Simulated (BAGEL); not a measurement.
# HF/STO-3G (density fitting with cc-pvqz-jkfit) run of C3H10OSi (trimethylsilanol)

What is the vertical ionisation energy of C3H10OSi (trimethylsilanol) at HF/STO-3G (density fitting with cc-pvqz-jkfit)? 

The results are computed with BAGEL 1.2.2.

5 further runs of the same task are left out: 4 that didn't finish, 1 set aside as unsound or not needed.

### Step 1. The structure to begin with

C3H10OSi has 15 atoms, charge 0, and is taken as a singlet. SMILES: `C[Si](C)(C)O`. The coordinates come from a PBE0-D4/def2-TZVP relaxation. This is one conformer, not always the lowest.

Bond lengths: C1–Si2 1.870 Å, Si2–C3 1.870 Å, Si2–C4 1.861 Å, Si2–O5 1.660 Å, C1–H6 1.094 Å, C1–H7 1.094 Å, C1–H8 1.093 Å, C3–H9 1.094 Å, C3–H10 1.093 Å, C3–H11 1.094 Å, C4–H12 1.093 Å, C4–H13 1.093 Å, C4–H14 1.093 Å, O5–H15 0.957 Å. Some angles: C1–Si2–C3 109.3°, C1–Si2–C4 111.0°, C1–Si2–O5 110.3°, C3–Si2–C4 111.0°, C3–Si2–O5 110.3°, C4–Si2–O5 104.8°, Si2–C1–H6 111.5°, Si2–C1–H7 111.0°, Si2–C1–H8 111.0°, Si2–C3–H9 111.5°.

### Step 2. The energy at HF/STO-3G (density fitting with cc-pvqz-jkfit)

Contents of hf.json:

```json
{ "bagel": [

{
  "title": "molecule",
  "basis": "sto-3g",
  "df_basis": "cc-pvqz-jkfit",
  "angstrom": true,
  "geometry": [
    { "atom": "C", "xyz": [   -1.759880,    0.191150,    0.071540 ] },
    { "atom": "Si", "xyz": [    0.089930,    0.200980,   -0.204700 ] },
    { "atom": "C", "xyz": [    0.959910,    0.370300,    1.442320 ] },
    { "atom": "C", "xyz": [    0.639300,   -1.339490,   -1.093220 ] },
    { "atom": "O", "xyz": [    0.516200,    1.448090,   -1.213440 ] },
    { "atom": "H", "xyz": [   -2.095970,    1.106050,    0.568270 ] },
    { "atom": "H", "xyz": [   -2.057470,   -0.651720,    0.702020 ] },
    { "atom": "H", "xyz": [   -2.296730,    0.107790,   -0.876880 ] },
    { "atom": "H", "xyz": [    0.664600,    1.288070,    1.959260 ] },
    { "atom": "H", "xyz": [    2.044780,    0.393380,    1.311290 ] },
    { "atom": "H", "xyz": [    0.718200,   -0.468650,    2.101280 ] },
    { "atom": "H", "xyz": [    0.405110,   -2.234400,   -0.510590 ] },
    { "atom": "H", "xyz": [    1.717690,   -1.322690,   -1.268870 ] },
    { "atom": "H", "xyz": [    0.142180,   -1.426990,   -2.062380 ] },
    { "atom": "H", "xyz": [    0.312140,    2.338130,   -0.925910 ] }
  ]
},
{
  "title": "hf"
},
{
  "title": "print",
  "file": "orbitals.molden",
  "orbitals": true
}

]}
```

On the command line:

```console
$ BAGEL_NUM_THREADS=1 BAGEL hf.json > hf.out
```

The program printed:

```text
* using 1 threads per process

  ===============================================================
  ===============================================================

  *** Geometry ***

  { "atom" : "C", "xyz" : [     -3.325691,      0.361221,      0.135191 ] },
  { "atom" : "Si", "xyz" : [      0.169943,      0.379797,     -0.386827 ] },
  { "atom" : "C", "xyz" : [      1.813967,      0.699766,      2.725590 ] },
  { "atom" : "C", "xyz" : [      1.208102,     -2.531269,     -2.065886 ] },
  { "atom" : "O", "xyz" : [      0.975477,      2.736494,     -2.293069 ] },
  { "atom" : "H", "xyz" : [     -3.960809,      2.090132,      1.073875 ] },
  { "atom" : "H", "xyz" : [     -3.888055,     -1.231572,      1.326626 ] },
  { "atom" : "H", "xyz" : [     -4.340191,      0.203694,     -1.657063 ] },
  { "atom" : "H", "xyz" : [      1.255912,      2.434100,      3.702465 ] },
  { "atom" : "H", "xyz" : [      3.864074,      0.743380,      2.477979 ] },
  { "atom" : "H", "xyz" : [      1.357201,     -0.885620,      3.970844 ] },
  { "atom" : "H", "xyz" : [      0.765547,     -4.222404,     -0.964875 ] },
  { "atom" : "H", "xyz" : [      3.245964,     -2.499522,     -2.397817 ] },
  { "atom" : "H", "xyz" : [      0.268681,     -2.696620,     -3.897333 ] },
  { "atom" : "H", "xyz" : [      0.589859,      4.418425,     -1.749716 ] },

  Number of auxiliary basis functions:     1082

  Since a DF basis is specified, we compute 2- and 3-index integrals:
    o Being stored without compression. Storage requirement is 0.013 GB

  Number of basis functions:       39
  Number of electrons      :       50

    * METHOD: MOLECULE                             2.36

  *** RHF ***

  === Nuclear Repulsion ===
   251.4890555610

      * DIIS with orbital gradients will be used.

  === RHF iteration (sto-3g) ===
      0       -477.49487244          0.01068171           0.17
      1       -477.55630395          0.00256004           0.15
      2       -477.55997716          0.00058609           0.15
      3       -477.56024623          0.00006167           0.16
      4       -477.56024930          0.00001556           0.15
      5       -477.56024957          0.00000279           0.15
      6       -477.56024957          0.00000076           0.15
      7       -477.56024958          0.00000018           0.13
      8       -477.56024958          0.00000004           0.11
      9       -477.56024958          0.00000001           0.11
    * SCF iteration converged.

    * Permanent dipole moment:
           (    0.224456,    -0.087182,    -0.433342) a.u.

    * METHOD: HF                                   1.75

    * METHOD: PRINT                                0.00

  ===============================================================
```

It took 6.6 s on 1 thread of Intel Xeon 6975P-C (Granite Rapids), shared host; peak memory 0.12 GiB.

### Step 3. The doublet cation, same level

Contents of job.json:

```json
{ "bagel": [

{
  "title": "molecule",
  "basis": "sto-3g",
  "df_basis": "cc-pvqz-jkfit",
  "angstrom": "true",
  "geometry": [
    { "atom": "C", "xyz": [   -1.759880,    0.191150,    0.071540 ] },
    { "atom": "Si", "xyz": [    0.089930,    0.200980,   -0.204700 ] },
    { "atom": "C", "xyz": [    0.959910,    0.370300,    1.442320 ] },
    { "atom": "C", "xyz": [    0.639300,   -1.339490,   -1.093220 ] },
    { "atom": "O", "xyz": [    0.516200,    1.448090,   -1.213440 ] },
    { "atom": "H", "xyz": [   -2.095970,    1.106050,    0.568270 ] },
    { "atom": "H", "xyz": [   -2.057470,   -0.651720,    0.702020 ] },
    { "atom": "H", "xyz": [   -2.296730,    0.107790,   -0.876880 ] },
    { "atom": "H", "xyz": [    0.664600,    1.288070,    1.959260 ] },
    { "atom": "H", "xyz": [    2.044780,    0.393380,    1.311290 ] },
    { "atom": "H", "xyz": [    0.718200,   -0.468650,    2.101280 ] },
    { "atom": "H", "xyz": [    0.405110,   -2.234400,   -0.510590 ] },
    { "atom": "H", "xyz": [    1.717690,   -1.322690,   -1.268870 ] },
    { "atom": "H", "xyz": [    0.142180,   -1.426990,   -2.062380 ] },
    { "atom": "H", "xyz": [    0.312140,    2.338130,   -0.925910 ] }
  ]
},
{
  "title": "uhf",
  "charge": 1,
  "nopen": 1
},
{
  "title": "print",
  "file": "orbitals.molden",
  "orbitals": "true"
}

]}
```

On the command line:

```console
$ BAGEL_NUM_THREADS=1 BAGEL job.json > job.out
```

The program printed:

```text
* using 1 threads per process

  ===============================================================
  ===============================================================

  *** Geometry ***

  { "atom" : "C", "xyz" : [     -3.325691,      0.361221,      0.135191 ] },
  { "atom" : "Si", "xyz" : [      0.169943,      0.379797,     -0.386827 ] },
  { "atom" : "C", "xyz" : [      1.813967,      0.699766,      2.725590 ] },
  { "atom" : "C", "xyz" : [      1.208102,     -2.531269,     -2.065886 ] },
  { "atom" : "O", "xyz" : [      0.975477,      2.736494,     -2.293069 ] },
  { "atom" : "H", "xyz" : [     -3.960809,      2.090132,      1.073875 ] },
  { "atom" : "H", "xyz" : [     -3.888055,     -1.231572,      1.326626 ] },
  { "atom" : "H", "xyz" : [     -4.340191,      0.203694,     -1.657063 ] },
  { "atom" : "H", "xyz" : [      1.255912,      2.434100,      3.702465 ] },
  { "atom" : "H", "xyz" : [      3.864074,      0.743380,      2.477979 ] },
  { "atom" : "H", "xyz" : [      1.357201,     -0.885620,      3.970844 ] },
  { "atom" : "H", "xyz" : [      0.765547,     -4.222404,     -0.964875 ] },
  { "atom" : "H", "xyz" : [      3.245964,     -2.499522,     -2.397817 ] },
  { "atom" : "H", "xyz" : [      0.268681,     -2.696620,     -3.897333 ] },
  { "atom" : "H", "xyz" : [      0.589859,      4.418425,     -1.749716 ] },

  Number of auxiliary basis functions:     1082

  Since a DF basis is specified, we compute 2- and 3-index integrals:
    o Being stored without compression. Storage requirement is 0.013 GB

  Number of basis functions:       39
  Number of electrons      :       50

    * METHOD: MOLECULE                             2.25

  *** Open-shell HF ***

  === Nuclear Repulsion ===
   251.4890555610

      * DIIS with orbital gradients will be used.

  === UHF iteration (sto-3g) ===
      0       -477.16579995          0.02444973           0.24
      1       -477.24890146          0.01662124           0.23
      2       -477.27791753          0.00730735           0.23
      3       -477.29394092          0.00492785           0.24
      4       -477.30252240          0.00476126           0.23
      5       -477.28563351          0.01631766           0.23
      6       -477.32699172          0.00088729           0.23
      7       -477.32746700          0.00054942           0.23
      8       -477.32776129          0.00024989           0.17
      9       -477.32780945          0.00019408           0.17
     10       -477.32783603          0.00001345           0.17
     11       -477.32784292          0.00000687           0.17
     12       -477.32784640          0.00000079           0.21
     13       -477.32784648          0.00000024           0.24
     14       -477.32784650          0.00000009           0.17
     15       -477.32784650          0.00000004           0.17
     16       -477.32784650          0.00000001           0.17
     17       -477.32784650          0.00000001           0.17
    * SCF iteration converged.

    * S^2 (UHF) is 0.7566

    * Permanent dipole moment:
           (   -0.104702,    -1.732677,     0.434870) a.u.

    * METHOD: UHF                                  3.96

    * METHOD: PRINT                                0.00

  ===============================================================
```

Run time: 8.7 s. Hardware: 1 thread of Intel Xeon 6975P-C (Granite Rapids), shared host; peak memory 0.13 GiB.

### Step 4. Summary of results

Level: HF/STO-3G (density fitting with cc-pvqz-jkfit).

| quantity | value |
| --- | --- |
| singlet C3H10OSi: total energy | -477.56025 Eh |
| singlet C3H10OSi: dipole moment | 1.26 D |
| singlet C3H10OSi: HOMO energy | -8.86 eV |
| singlet C3H10OSi: LUMO energy | 13.50 eV |
| singlet C3H10OSi: HOMO–LUMO gap | 22.36 eV |
| doublet cation: total energy | -477.32785 Eh |
| doublet cation: ⟨S²⟩ | 0.757 |
| vertical ionisation energy (to the doublet cation) | 6.324 eV |

**Reading.** Removing an electron at fixed nuclei costs 6.32 eV (610 kJ/mol). The negative HOMO energy of the first species, 8.86 eV, lies 2.53 eV above that difference. In a minimal basis such a difference can be off by several eV, whatever the method.
